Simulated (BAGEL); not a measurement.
**C5HN (penta-2,4-diynenitrile) at HF/3-21G (density fitting with qzvpp-jkfit)**

Aim: the electronic atomisation energy of C5HN (penta-2,4-diynenitrile) at HF/3-21G (density fitting with qzvpp-jkfit), from 4 runs. 

The results are computed with BAGEL 1.2.2.

15 further runs of the same task are left out: 9 that didn't finish, 6 set aside as unsound or not needed.

### Step 1. The molecule

C5HN has 7 atoms, charge 0, and is taken as a singlet. As SMILES, `C#CC#CC#N`. The coordinates come from a GFN2-xTB relaxation.

Bond lengths: C1–C2 1.207 Å, C2–C3 1.350 Å, C3–C4 1.216 Å, C4–C5 1.355 Å, C5–N6 1.151 Å, C1–H7 1.049 Å. Angles: C1–C2–C3 179.4°, C2–C3–C4 179.8°, C3–C4–C5 179.4°, C4–C5–N6 179.8°, C2–C1–H7 179.6°.

### Step 2. The energy at HF/3-21G (density fitting with qzvpp-jkfit)

hf.json reads:

```json
{ "bagel" : [

{
  "title" : "molecule",
  "basis" : "3-21g",
  "df_basis" : "qzvpp-jkfit",
  "angstrom" : true,
  "geometry" : [
    { "atom" : "C", "xyz" : [       1.512020,      -1.180560,      -1.689380 ] },
    { "atom" : "C", "xyz" : [       0.789280,      -0.627800,      -0.896910 ] },
    { "atom" : "C", "xyz" : [      -0.008070,      -0.005770,      -0.003000 ] },
    { "atom" : "C", "xyz" : [      -0.724000,       0.554310,       0.805470 ] },
    { "atom" : "C", "xyz" : [      -1.515250,       1.191580,       1.702190 ] },
    { "atom" : "N", "xyz" : [      -2.188220,       1.729710,       2.464810 ] },
    { "atom" : "H", "xyz" : [       2.134240,      -1.661470,      -2.383180 ] }
  ]
},

{ "title" : "hf" },

{ "title" : "print", "file" : "orbitals.molden", "orbitals" : true }

]}
```

Run with:

```
$ BAGEL_NUM_THREADS=1 BAGEL hf.json > hf.out
```

Standard output:

```text
* using 1 threads per process

  ===============================================================
  ===============================================================

  *** Geometry ***

  { "atom" : "C", "xyz" : [      2.857304,     -2.230935,     -3.192466 ] },
  { "atom" : "C", "xyz" : [      1.491523,     -1.186370,     -1.694914 ] },
  { "atom" : "C", "xyz" : [     -0.015250,     -0.010904,     -0.005669 ] },
  { "atom" : "C", "xyz" : [     -1.368162,      1.047494,      1.522118 ] },
  { "atom" : "C", "xyz" : [     -2.863408,      2.251760,      3.216673 ] },
  { "atom" : "N", "xyz" : [     -4.135137,      3.268678,      4.657816 ] },
  { "atom" : "H", "xyz" : [      4.033129,     -3.139723,     -4.503558 ] },

  Number of auxiliary basis functions:      470

  Since a DF basis is specified, we compute 2- and 3-index integrals:
    o Being stored without compression. Storage requirement is 0.012 GB

  Number of basis functions:       56
  Number of electrons      :       38

    * METHOD: MOLECULE                             0.15

  *** RHF ***

  === Nuclear Repulsion ===
   144.5996590452

      * DIIS with orbital gradients will be used.

  === RHF iteration (3-21g) ===
      0       -242.71577092          0.02228836           0.02
      1       -242.78328653          0.01987354           0.02
      2       -242.86605685          0.00289639           0.02
[... 11 lines of this table left out ...]
     14       -242.86963569          0.00000001           0.02
    * SCF iteration converged.

    * Permanent dipole moment:
           (   -1.058162,     0.832903,     1.190023) a.u.

    * METHOD: HF                                   0.40

    * METHOD: PRINT                                0.00

  ===============================================================
```

It took 0.86 s on 1 thread of Intel Xeon 6975P-C (Granite Rapids), shared host; peak memory 0.083 GiB.

### Step 3. The C atom

job.json reads:

```json
{ "bagel" : [

{
  "title" : "molecule",
  "basis" : "3-21g",
  "df_basis" : "qzvpp-jkfit",
  "angstrom" : true,
  "geometry" : [
    { "atom" : "C", "xyz" : [    0.000000,    0.000000,    0.000000 ] }
  ]
},
{
  "title" : "uhf",
  "nopen" : 2
},
{
  "title" : "print",
  "file" : "orbitals.molden",
  "orbitals" : true
}

]}
```

Run the same way, it converges to -37.48108 Eh (log not shown).

### Step 4. The H atom at the same level

input.json reads:

```json
{ "bagel" : [

{
  "title" : "molecule",
  "basis" : "3-21g",
  "df_basis" : "qzvpp-jkfit",
  "angstrom" : "true",
  "geometry" : [
    { "atom" : "H", "xyz" : [       0.000000,       0.000000,       0.000000 ] }
  ]
},

{ "title" : "uhf", "nopen" : 1 },

{ "title" : "print", "file" : "orbitals.molden", "orbitals" : "true" }

]}
```

Run the same way, it converges to -0.49620 Eh (log not shown).

### Step 5. The N atom, same level

input.json reads:

```json
{ "bagel" : [

{
  "title" : "molecule",
  "basis" : "3-21g",
  "df_basis" : "qzvpp-jkfit",
  "angstrom" : true,
  "geometry" : [
    { "atom" : "N", "xyz" : [    0.000000,    0.000000,    0.000000 ] }
  ]
},
{
  "title" : "uhf",
  "nopen" : 3
},
{
  "title" : "print",
  "file" : "orbitals.molden",
  "orbitals" : true
}

]}
```

Run the same way, it converges to -54.10535 Eh (log not shown).

### Step 6. Outcome

Level: HF/3-21G (density fitting with qzvpp-jkfit).

```
                     quantity          value
       molecule: total energy  -242.86964 Eh
      molecule: dipole moment         4.57 D
        molecule: HOMO energy      -10.50 eV
        molecule: LUMO energy        1.54 eV
      molecule: HOMO–LUMO gap       12.05 eV
         C atom: total energy   -37.48108 Eh
        C atom: dipole moment         0.00 D
                 C atom: ⟨S²⟩          2.001
         H atom: total energy    -0.49620 Eh
        H atom: dipole moment         0.00 D
                 H atom: ⟨S²⟩          0.750
         N atom: total energy   -54.10535 Eh
        N atom: dipole moment         0.00 D
                 N atom: ⟨S²⟩          3.752
electronic atomisation energy      23.475 eV
```

**Reading.** Taking the molecule apart into free atoms costs 23.47 eV (2265 kJ/mol), before zero-point energy and without spin-orbit coupling. Hartree–Fock lacks the correlation of the bonding pairs, which as a rule makes this value much too low; in minimal bases other errors can mask that. The basis has no polarisation functions, which makes bonds too weak.
